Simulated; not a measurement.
# AlH5: one candidate of a structure search, part 3 of 3

Where does this trial cell of AlH5 go when cell and atoms are let free?

DFT PBE, scalar-relativistic, plane waves, PAW. Earlier steps stand in the parts before.

## (4) Relaxation on the finer mesh

The end of the coarse run is made exact in the group found at a tolerance of 0.06 Å and reduced to its primitive cell.

input.yaml

```yaml
crystal:
  lattice:
    - [0.0, 2.4705178346, 2.4705178346]
    - [2.4705178346, 0.0, 2.4705178346]
    - [2.4705178346, 2.4705178346, 0.0]
  atoms:
    - { symbol: Al, position: [0.0, 0.0, 0.0] }
    - { symbol: H, position: [0.6185270407, 0.6185270407, 0.6185270407] }
    - { symbol: H, position: [0.1444188779, 0.6185270407, 0.6185270407] }
    - { symbol: H, position: [0.6185270407, 0.6185270407, 0.1444188779] }
    - { symbol: H, position: [0.6185270407, 0.1444188779, 0.6185270407] }
    - { symbol: H, position: [0.25, 0.25, 0.25] }
basis:
  ecutwfc: 420
kpoints:
  mp_grid: { grid: [14, 14, 14] }
hamiltonian:
  xc: pbe
scf:
  occupations: { method: gaussian, width: 0.1 }
output:
  forces: true
  stress: true
  eigenvalues: true
relax:
  adjacent_minimum: "off"
  f_tol: 0.01
  max_steps: 80
  cell: { stress_tol: 0.05 }
```

Command:

```bash
> dft run input.yaml --threads 1 --pin off --max-ram 2560MiB --backend cpu --events-out ev --progress --plain --runs-dir out
```

Log:

```text
Warning: RAYON_NUM_THREADS=1 ignored (pool sized by the plan → 1); use --threads N
Engine: dft, x86_64-unknown-linux-gnu
Pseudopotentials: kind: paw
Pseudopotential: Al, paw, valence charge 3, recommended cutoff 420 eV (normal), Al.paw
Pseudopotential: H, paw, valence charge 1, recommended cutoff 420 eV (normal), H.paw
Functional definition: PBE
  parameter kappa = 0.804
  parameter beta = 0.06672455060314922
  exchange = pbe_x(kappa = kappa, mu = beta*pi^2/3)
  correlation = pbe_c(beta = beta)
Crystal: 6 atoms, lattice volume = 30.157 Å³
Basis set: ecut = 420 eV, 609 PW (Γ), exchange–correlation on 48×48×48 points (8 copies of the dense FFT grid, shifted against one another)
Bands: 10, of which v1, the nominal top of the filled ones, is band 4 counted from 1 (3 counted from 0)
Symmetry: 24 space group operations
Space group: F-43m (ITA 216), of the structure as read, at distance tolerance 3.1e-5 Å
k-points: 104 of 2744 (time reversal used)
Non-local potential: Al, projectors of the file, l = 0: 2, l = 1: 2, l = 2: 1
Non-local potential: H, projectors of the file, l = 0: 2, l = 1: 1
PAW form: soft (Blöchl's): semilocal exchange-correlation on the pseudo side does not see the compensation charge
PAW one-centre angular grid: Al, 110 points (default); XC on 64 Gauss nodes
PAW one-centre angular grid: H, 110 points (default); XC on 64 Gauss nodes
Initial density: superposition of atomic densities (neutral atoms: chi_scale 0, normalization atom), corrected by the library's trained network
Initial wavefunctions: pseudopotential atomic-orbital guess
Functional: x = pbe(κ = 0.804, μ = 0.2195149727645171), c = pbe(β = 0.06672455060314922)
SCF iter   1: F=—  HF=-611.712140 eV  |F-HF|=—  |Δ(HF+E_count)|=         —  Δρ=1.10e-2  dr2=3.11e-2  ethr=1.77e-3  ⟨swp⟩=4.9  Hψ=6796  notcnv=0
preconditioner: auto → none  [metal: Δε(μ)=0.006 eV  Ē_g=12.475 eV  σ=0.100 eV  W_gap=0.04  n_scr=0 (ndim 8)  ℏωp=19.1 eV  f_vac=0.000  D(μ)=0.95/eV (n_scr^D=8)]
SCF iter   2: F=—  HF=-611.706138 eV  |F-HF|=—  |Δ(HF+E_count)|=   6.00e-3  Δρ=5.37e-3  dr2=6.60e-3  ethr=3.88e-4  ⟨swp⟩=1.0  Hψ=1872  notcnv=0  defer=1
SCF iter   3: F=—  HF=-611.704878 eV  |F-HF|=—  |Δ(HF+E_count)|=   1.26e-3  Δρ=4.81e-4  dr2=3.28e-5  ethr=8.25e-5  ⟨swp⟩=1.1  Hψ=916  notcnv=0  defer=2
SCF iter   4: F=—  HF=-611.704928 eV  |F-HF|=—  |Δ(HF+E_count)|=   5.02e-5  Δρ=5.81e-5  dr2=4.49e-7  ethr=4.10e-7  ⟨swp⟩=2.5  Hψ=1299  notcnv=0  defer=2
iter 5 did not close the SCF: its close was put off for the readings that it lacked (scf_convergence_deferred on its scf_iter line)
SCF iter   5: F=-611.704929 eV  HF=-611.704929 eV  |F-HF|=2.10e-9  |Δ(HF+E_count)|=   3.66e-7  Δρ=8.19e-6  dr2=1.04e-8  ethr=5.62e-9  ⟨swp⟩=2.4  Hψ=1332  notcnv=0  defer=2
SCF iter   6: F=-611.704929 eV  HF=-611.704929 eV  |F-HF|=1.25e-12  |Δ(HF+E_count)|=   4.04e-9  Δρ=1.02e-6  dr2=1.57e-10  ethr=1.31e-10  ⟨swp⟩=4.3  Hψ=4372  notcnv=0
SCF 1 converged in 6 iterations: F = -611.704929 eV  dr2 = 1.57e-10
relax step   1: F+E_penalty+E_count = -611.70492878 eV  Δ(F+E_penalty+E_count) = +0.000e0 eV  max|allowed force component| = 2.962e-2 eV/Å  Δτ_max = 0.0000 Å  P = -0.642 GPa  Ω = 30.157 Å³  (6 SCF iters, dr2 threshold 1.00e-7 eV, accepted)
Crystal: 6 atoms, lattice volume = 30.286 Å³
Initial density: handed on by an earlier stage of this run
Initial wavefunctions: those handed on with the density
iter 1 solved again at ethr=1.74e-4 eV; its pass at ethr=3.10e-3 eV (dr2=1.39e-2 eV) is discarded
SCF iter   1: F=—  HF=-611.694374 eV  |F-HF|=—  |Δ(HF+E_count)|=         —  Δρ=6.33e-3  dr2=1.42e-2  ethr=1.74e-4  ⟨swp⟩=1.1  Hψ=8521  notcnv=0
preconditioner: auto → none  [metal: Δε(μ)=0.034 eV  Ē_g=12.475 eV  σ=0.100 eV  W_gap=0.19  n_scr=0 (ndim 8)  ℏωp=19.1 eV  f_vac=0.000  D(μ)=0.88/eV (n_scr^D=8)]
SCF iter   2: F=—  HF=-611.689648 eV  |F-HF|=—  |Δ(HF+E_count)|=   4.73e-3  Δρ=2.17e-3  dr2=1.20e-3  ethr=1.74e-4  ⟨swp⟩=2.0  Hψ=1434  notcnv=0
SCF iter   3: F=—  HF=-611.689339 eV  |F-HF|=—  |Δ(HF+E_count)|=   3.09e-4  Δρ=6.72e-4  dr2=8.59e-5  ethr=1.50e-5  ⟨swp⟩=2.0  Hψ=1433  notcnv=0
SCF iter   4: F=—  HF=-611.689366 eV  |F-HF|=—  |Δ(HF+E_count)|=   2.66e-5  Δρ=1.88e-4  dr2=3.20e-6  ethr=1.07e-6  ⟨swp⟩=2.0  Hψ=1432  notcnv=0
SCF iter   5: F=-611.689369 eV  HF=-611.689369 eV  |F-HF|=5.62e-8  |Δ(HF+E_count)|=   3.55e-6  Δρ=2.39e-5  dr2=5.62e-8  ethr=7.50e-9  ⟨swp⟩=4.8  Hψ=4747  notcnv=0
SCF 2 converged in 5 iterations: F = -611.689369 eV  dr2 = 5.62e-8
relax step   2: F+E_penalty+E_count = -611.68936914 eV  Δ(F+E_penalty+E_count) = +1.556e-2 eV  max|allowed force component| = 8.786e-2 eV/Å  Δτ_max = 0.0781 Å  P = -0.644 GPa  Ω = 30.286 Å³  energy of the carried Pulay correction = -2.267e-4 eV  (5 SCF iters, dr2 threshold 6.00e-7 eV, rejected (line search))
Crystal: 6 atoms, lattice volume = 29.839 Å³
Basis set: ecut = 420 eV, 561 PW (Γ), exchange–correlation on 48×48×48 points (8 copies of the dense FFT grid, shifted against one another)
iter 1 solved again at ethr=9.77e-5 eV; its pass at ethr=3.10e-3 eV (dr2=7.82e-3 eV) is discarded
SCF iter   1: F=—  HF=-611.710625 eV  |F-HF|=—  |Δ(HF+E_count)|=         —  Δρ=4.81e-3  dr2=7.78e-3  ethr=9.77e-5  ⟨swp⟩=1.2  Hψ=8281  notcnv=0
preconditioner: auto → none  [metal: Δε(μ)=0.026 eV  Ē_g=12.592 eV  σ=0.100 eV  W_gap=0.15  n_scr=0 (ndim 8)  ℏωp=19.2 eV  f_vac=0.000  D(μ)=0.98/eV (n_scr^D=8)]
SCF iter   2: F=—  HF=-611.708048 eV  |F-HF|=—  |Δ(HF+E_count)|=   2.58e-3  Δρ=1.83e-3  dr2=8.38e-4  ethr=9.72e-5  ⟨swp⟩=2.0  Hψ=1344  notcnv=0
SCF iter   3: F=—  HF=-611.707828 eV  |F-HF|=—  |Δ(HF+E_count)|=   2.20e-4  Δρ=2.84e-4  dr2=8.50e-6  ethr=1.05e-5  ⟨swp⟩=2.0  Hψ=1440  notcnv=0
SCF iter   4: F=—  HF=-611.707863 eV  |F-HF|=—  |Δ(HF+E_count)|=   3.48e-5  Δρ=1.65e-5  dr2=3.54e-8  ethr=1.06e-7  ⟨swp⟩=2.0  Hψ=1442  notcnv=0
SCF iter   5: F=—  HF=-611.707863 eV  |F-HF|=—  |Δ(HF+E_count)|=   1.28e-7  Δρ=2.32e-6  dr2=6.73e-10  ethr=4.43e-10  ⟨swp⟩=2.0  Hψ=1455  notcnv=0
SCF iter   6: F=-611.707863 eV  HF=-611.707863 eV  |F-HF|=5.68e-13  |Δ(HF+E_count)|=  4.68e-10  Δρ=1.54e-7  dr2=4.03e-12  ethr=1.00e-12  ⟨swp⟩=4.0  Hψ=2611  notcnv=0
SCF 3 converged in 6 iterations: F = -611.707863 eV  dr2 = 4.03e-12
relax step   3: F+E_penalty+E_count = -611.70786297 eV  Δ(F+E_penalty+E_count) = -2.934e-3 eV  max|allowed force component| = 2.248e-3 eV/Å  Δτ_max = 0.0191 Å  P = +0.432 GPa  Ω = 29.839 Å³  energy of the carried Pulay correction = +5.678e-4 eV  (6 SCF iters, accepted)
Crystal: 6 atoms, lattice volume = 29.996 Å³
iter 1 solved again at ethr=6.20e-7 eV; its pass at ethr=3.10e-3 eV (dr2=4.96e-5 eV) is discarded
SCF iter   1: F=—  HF=-611.707739 eV  |F-HF|=—  |Δ(HF+E_count)|=         —  Δρ=4.37e-4  dr2=5.09e-5  ethr=6.20e-7  ⟨swp⟩=1.0  Hψ=6985  notcnv=0
preconditioner: auto → none  [metal: Δε(μ)=0.027 eV  Ē_g=12.537 eV  σ=0.100 eV  W_gap=0.15  n_scr=0 (ndim 8)  ℏωp=19.2 eV  f_vac=0.000  D(μ)=0.99/eV (n_scr^D=8)]
SCF iter   2: F=—  HF=-611.707753 eV  |F-HF|=—  |Δ(HF+E_count)|=   1.44e-5  Δρ=2.10e-4  dr2=1.04e-5  ethr=6.20e-7  ⟨swp⟩=1.0  Hψ=1040  notcnv=0
iter 3 did not close the SCF: its close was put off for the readings that it lacked (scf_convergence_deferred on its scf_iter line)
SCF iter   3: F=-611.707750 eV  HF=-611.707750 eV  |F-HF|=1.97e-9  |Δ(HF+E_count)|=   3.46e-6  Δρ=1.73e-5  dr2=4.57e-8  ethr=1.30e-7  ⟨swp⟩=1.9  Hψ=1402  notcnv=0
iter 4 did not close the SCF: its close was put off for the readings that it lacked (scf_convergence_deferred on its scf_iter line)
SCF iter   4: F=-611.707750 eV  HF=-611.707750 eV  |F-HF|=3.06e-10  |Δ(HF+E_count)|=   4.41e-9  Δρ=1.89e-6  dr2=4.73e-10  ethr=5.71e-10  ⟨swp⟩=1.4  Hψ=1136  notcnv=0
iter 5 did not close the SCF: its close was put off for the readings that it lacked (scf_convergence_deferred on its scf_iter line)
SCF iter   5: F=-611.707750 eV  HF=-611.707750 eV  |F-HF|=6.48e-12  |Δ(HF+E_count)|=  3.28e-10  Δρ=2.24e-7  dr2=4.99e-12  ethr=5.91e-12  ⟨swp⟩=1.9  Hψ=1350  notcnv=0
SCF iter   6: F=-611.707750 eV  HF=-611.707750 eV  |F-HF|=1.14e-13  |Δ(HF+E_count)|=  7.16e-12  Δρ=1.63e-8  dr2=4.31e-14  ethr=1.00e-12  ⟨swp⟩=1.0  Hψ=2496  notcnv=0
SCF 4 converged in 6 iterations: F = -611.707750 eV  dr2 = 4.31e-14
relax step   4: F+E_penalty+E_count = -611.70774971 eV  Δ(F+E_penalty+E_count) = +1.133e-4 eV  max|allowed force component| = 1.436e-3 eV/Å  Δτ_max = 0.0026 Å  P = -0.103 GPa  Ω = 29.996 Å³  energy of the carried Pulay correction = +2.864e-4 eV  (6 SCF iters, dr2 threshold 4.68e-7 eV, accepted)
Crystal: 6 atoms, lattice volume = 29.966 Å³
iter 1 solved again at ethr=4.23e-8 eV; its pass at ethr=3.10e-3 eV (dr2=3.38e-6 eV) is discarded
SCF iter   1: F=—  HF=-611.707790 eV  |F-HF|=—  |Δ(HF+E_count)|=         —  Δρ=1.08e-4  dr2=3.45e-6  ethr=4.23e-8  ⟨swp⟩=1.0  Hψ=6983  notcnv=0
preconditioner: auto → none  [metal: Δε(μ)=0.027 eV  Ē_g=12.547 eV  σ=0.100 eV  W_gap=0.15  n_scr=0 (ndim 8)  ℏωp=19.2 eV  f_vac=0.000  D(μ)=0.99/eV (n_scr^D=8)]
SCF iter   2: F=—  HF=-611.707819 eV  |F-HF|=—  |Δ(HF+E_count)|=   2.84e-5  Δρ=4.70e-5  dr2=5.28e-7  ethr=4.23e-8  ⟨swp⟩=1.1  Hψ=1059  notcnv=0
iter 3 did not close the SCF: its close was put off for the readings that it lacked (scf_convergence_deferred on its scf_iter line)
SCF iter   3: F=-611.707819 eV  HF=-611.707819 eV  |F-HF|=3.78e-10  |Δ(HF+E_count)|=   1.59e-7  Δρ=6.51e-6  dr2=6.55e-9  ethr=6.60e-9  ⟨swp⟩=2.0  Hψ=1432  notcnv=0
iter 4 did not close the SCF: its close was put off for the readings that it lacked (scf_convergence_deferred on its scf_iter line)
SCF iter   4: F=-611.707819 eV  HF=-611.707819 eV  |F-HF|=1.52e-11  |Δ(HF+E_count)|=  1.17e-10  Δρ=4.50e-7  dr2=2.86e-11  ethr=8.19e-11  ⟨swp⟩=1.4  Hψ=1136  notcnv=0
iter 5 did not close the SCF: its close was put off for the readings that it lacked (scf_convergence_deferred on its scf_iter line)
SCF iter   5: F=-611.707819 eV  HF=-611.707819 eV  |F-HF|=1.14e-13  |Δ(HF+E_count)|=  1.80e-11  Δρ=4.29e-8  dr2=1.73e-13  ethr=1.00e-12  ⟨swp⟩=1.2  Hψ=1076  notcnv=0
SCF iter   6: F=-611.707819 eV  HF=-611.707819 eV  |F-HF|=1.14e-13  |Δ(HF+E_count)|=  3.41e-13  Δρ=3.40e-9  dr2=2.32e-15  ethr=1.00e-12  ⟨swp⟩=1.0  Hψ=2496  notcnv=0
SCF 5 converged in 6 iterations: F = -611.707819 eV  dr2 = 2.32e-15
relax step   5: F+E_penalty+E_count = -611.70781868 eV  Δ(F+E_penalty+E_count) = -6.897e-5 eV  max|allowed force component| = 2.753e-5 eV/Å  Δτ_max = 0.0010 Å  P = -0.001 GPa  Ω = 29.966 Å³  energy of the carried Pulay correction = +3.405e-4 eV  (6 SCF iters, dr2 threshold 2.63e-8 eV, accepted)
Initial wavefunctions: pseudopotential atomic-orbital guess (no wavefunctions were taken with the density)
iter 1 solved again at ethr=7.96e-9 eV; its pass at ethr=3.10e-3 eV (dr2=6.37e-7 eV) is discarded
SCF iter   1: F=—  HF=-611.707480 eV  |F-HF|=—  |Δ(HF+E_count)|=         —  Δρ=2.03e-5  dr2=1.29e-8  ethr=7.96e-9  ⟨swp⟩=2.8  Hψ=9325  notcnv=0
SCF iter   2: F=—  HF=-611.707509 eV  |F-HF|=—  |Δ(HF+E_count)|=   2.96e-5  Δρ=1.05e-5  dr2=3.39e-9  ethr=1.61e-10  ⟨swp⟩=2.0  Hψ=1447  notcnv=0
iter 3 did not close the SCF: its close was put off for the readings that it lacked (scf_convergence_deferred on its scf_iter line)
SCF iter   3: F=-611.707509 eV  HF=-611.707509 eV  |F-HF|=7.39e-12  |Δ(HF+E_count)|=   2.19e-8  Δρ=3.57e-7  dr2=2.08e-11  ethr=4.24e-11  ⟨swp⟩=2.0  Hψ=1450  notcnv=0
iter 4 did not close the SCF: its close was put off for the readings that it lacked (scf_convergence_deferred on its scf_iter line)
SCF iter   4: F=-611.707509 eV  HF=-611.707509 eV  |F-HF|=2.39e-12  |Δ(HF+E_count)|=  6.71e-12  Δρ=1.69e-7  dr2=4.20e-12  ethr=1.00e-12  ⟨swp⟩=1.0  Hψ=1040  notcnv=0
iter 5 did not close the SCF: its close was put off for the readings that it lacked (scf_convergence_deferred on its scf_iter line)
SCF iter   5: F=-611.707509 eV  HF=-611.707509 eV  |F-HF|=1.14e-13  |Δ(HF+E_count)|=  3.07e-12  Δρ=1.64e-8  dr2=2.26e-14  ethr=1.00e-12  ⟨swp⟩=1.0  Hψ=1040  notcnv=0
iter 6 did not close the SCF: its close was put off for the readings that it lacked (scf_convergence_deferred on its scf_iter line)
SCF iter   6: F=-611.707509 eV  HF=-611.707509 eV  |F-HF|=2.27e-13  |Δ(HF+E_count)|=  1.14e-13  Δρ=5.92e-9  dr2=4.28e-15  ethr=1.00e-12  ⟨swp⟩=1.0  Hψ=1040  notcnv=0
SCF iter   7: F=-611.707509 eV  HF=-611.707509 eV  |F-HF|=3.41e-13  |Δ(HF+E_count)|=  2.27e-13  Δρ=1.09e-9  dr2=1.53e-16  ethr=1.00e-12  ⟨swp⟩=1.0  Hψ=2496  notcnv=0
SCF 6 converged in 7 iterations: F = -611.707509 eV  dr2 = 1.53e-16
relax step   6: F+E_penalty+E_count = -611.70750948 eV  Δ(F+E_penalty+E_count) = +3.092e-4 eV  max|allowed force component| = 6.263e-5 eV/Å  Δτ_max = 0.0000 Å  P = -0.017 GPa  Ω = 29.966 Å³  stress off target by 1.65e-2 GPa  SCF on the basis re-selected at this cell (its energy is not comparable with the rows above)  (7 SCF iters)
basis re-selected at this cell: Δ(F+E_penalty+E_count) = +3.092e-4 eV, ΔP = -0.015 GPa vs the last step (what re-selecting the basis moved, of the pressure what is left beyond the Pulay correction that the steps carried, after the strain that the cell walked since its last selection, with what the two solves' SCF thresholds leave and, on support functions, any second-order correction that the steps lacked; it is no measure of the basis error at this ecutwfc). This SCF's stress stands 1.65e-2 GPa from its target on what of the cell is left free (relax.cell.stress_tol is 5.00e-2 GPa) and its largest allowed force component is 6.26e-5 eV/Å (relax.f_tol is 1.00e-2 eV/Å): within both
SCF converged after 7 iterations
Free energy (F): -611.707509 eV
Harris-Foulkes:  -611.707509 eV  (|F-HF|=3.41e-13)
Internal energy: -611.702575 eV  (E = F + TS)
E sigma→0 (E₀):  -611.705042 eV
Entropy (-TS):   -0.004935 eV (-0.822 meV/atom)
Fermi energy:    5.834021 eV
--- Per-component energies (eV) ---
  E_band       = 3.553915
  E_kinetic    = 89.665705
  E_local      = -18.188905  (includes V_loc(G=0)·N_el)
  E_nonlocal   = 15.601099
  E_hartree    = 4.812454
  E_xc         = -84.533373
  E_vxc        = -87.302526  (∫ρ·V_xc dr)
  E_paw        = -469.007871  (= ΣΔE_a)
  E_vpaw       = -5.841224  (= ΣTr[D̂ρ^β])
  E_aug_tail   = -0.005142  (compensation charges beyond the density's cutoff)
  E_ewald      = -150.046541
  E_smearing   = -0.004935  (= −TS)
  E_closure    = 0.000000  (closes the sum)
  Σ components = -611.707509   (vs F -611.707509, Δ=0.00e0)
--- Forces (eV/Å), atoms counted from 1 ---
  atom   1  Al    -0.00000000     0.00000000     0.00000000
  atom   2  H      0.00006263     0.00006263     0.00006263
  atom   3  H      0.00006263    -0.00006263    -0.00006263
  atom   4  H     -0.00006263    -0.00006263     0.00006263
  atom   5  H     -0.00006263     0.00006263    -0.00006263
  atom   6  H      0.00000000     0.00000000     0.00000000
  max |Σ_I F_I| component: 1.08e-17 eV/Å
--- Stress (GPa, compression-positive) ---
       -0.016528       0.000000       0.000000
        0.000000      -0.016528       0.000000
        0.000000       0.000000      -0.016528
  P = ⅓ Tr σ = -0.0165 GPa (-0.165 kbar)
--- Band table (eV; the first three rows and the last of 104) ---
  k-point 0: bands = ["-8.0542", "6.3263", "6.9930", "6.9930", "6.9930", "11.7030", "11.7030", "11.7030", "13.4858", "15.9764"]
  k-point 1: bands = ["-7.9640", "5.7870", "6.7346", "6.9163", "6.9163", "11.8459", "11.8459", "11.9183", "13.9838", "15.0848"]
  k-point 2: bands = ["-7.6937", "4.2929", "6.5342", "6.7288", "6.7288", "11.9551", "12.0672", "12.0672", "14.3291", "14.3291"]
  k-point 103: bands = ["-1.6933", "-1.5921", "-0.4549", "1.3557", "7.6209", "10.0777", "12.8049", "13.6027", "19.2358", "21.8726"]
--- Relaxed structure (5 steps of the walk, 4 accepted, 1 SCFs on fresh bases) ---
  F+E_penalty+E_count = -611.70750948 eV   max|allowed force component| = 6.263e-5 eV/Å   (the final SCF, on the basis selected at the relaxed cell)
  cell:  # Å, volume = 29.9660 Å³
    - [-5.570015392063391e-34, 2.465279092020888, 2.465279092020888]
    - [2.465279092020888, 4.7420082219970224e-33, 2.465279092020888]
    - [2.465279092020888, 2.465279092020888, 1.7325534239640017e-33]
  atoms:
    - { symbol: Al, position: [1.0971406047965717e-19, -7.314270698643798e-21, -2.7062801584982107e-19] }
    - { symbol: H, position: [0.6209420259268312, 0.6209420259268312, 0.6209420259268312] }
    - { symbol: H, position: [0.1371739222195062, 0.6209420259268312, 0.6209420259268312] }
    - { symbol: H, position: [0.6209420259268312, 0.6209420259268312, 0.1371739222195062] }
    - { symbol: H, position: [0.6209420259268312, 0.1371739222195062, 0.6209420259268312] }
    - { symbol: H, position: [0.25, 0.25, 0.25] }
```

Run time: 26 s. Hardware: 1 thread of Intel Xeon at 2.70GHz, shared host; peak memory 0.36 GiB.

Step by step:

```
step  E - E(step 1) (eV/cell)  largest force component (eV/Å)  pressure (GPa)  volume (Å³)
   1                   0.0000                          0.0296           -0.64        30.16
   2                   0.0156                          0.0879           -0.64        30.29
   3                  -0.0029                          0.0022            0.43        29.84
   4                  -0.0028                          0.0014           -0.10        30.00
   5                  -0.0029                          0.0000            0.00        29.97
   6                  -0.0026                          0.0001           -0.02        29.97
```

Step 1 is the start. Step 6 repeats the geometry before it on a plane-wave basis chosen anew for that cell, so its energy need not be comparable with the rows above. Step 2 was tried and not accepted.

Lengths and angles in the start's conventional setting:

|  | before | after | change |
| --- | --- | --- | --- |
| a (Å) | 4.941 | 4.931 | -0.2 % |
| b (Å) | 4.941 | 4.931 | -0.2 % |
| c (Å) | 4.941 | 4.931 | -0.2 % |
| volume (Å³/atom) | 5.03 | 4.99 | -0.6 % |
| shortest distance (Å) | 1.656 | 1.687 | +1.8 % |
| space group (0.01 Å) | F-43m | F-43m | same |

Forces and stress were held to the start's 24 operations: a distortion of lower symmetry was not tested.

## (5) What came out

This closing draws on all 3 parts. Changes of volume or cell count from the first structure of part 1.

| quantity | value |
| --- | --- |
| symmetry at the end (tolerance 0.05 Å) | space group F-43m (No. 216) |
| conventional cell | a = 4.931 Å, b = 4.931 Å, c = 4.931 Å, α = 90.00°, β = 90.00°, γ = 90.00° |
| volume | 4.99 Å³/atom |
| energy over the elements (uncorrected; H, N, O, F and Cl as molecules) | +0.86 eV/atom |
| gap on the mesh | none (metal) |

In words: The space group F-43m (No. 216) is kept, and the volume per atom shrinks by 43.3 % from the first guess. The formation energy is positive, so the separate elements lie lower. No finished test with a distortion of lower symmetry is shown, so the end may be a saddle point.
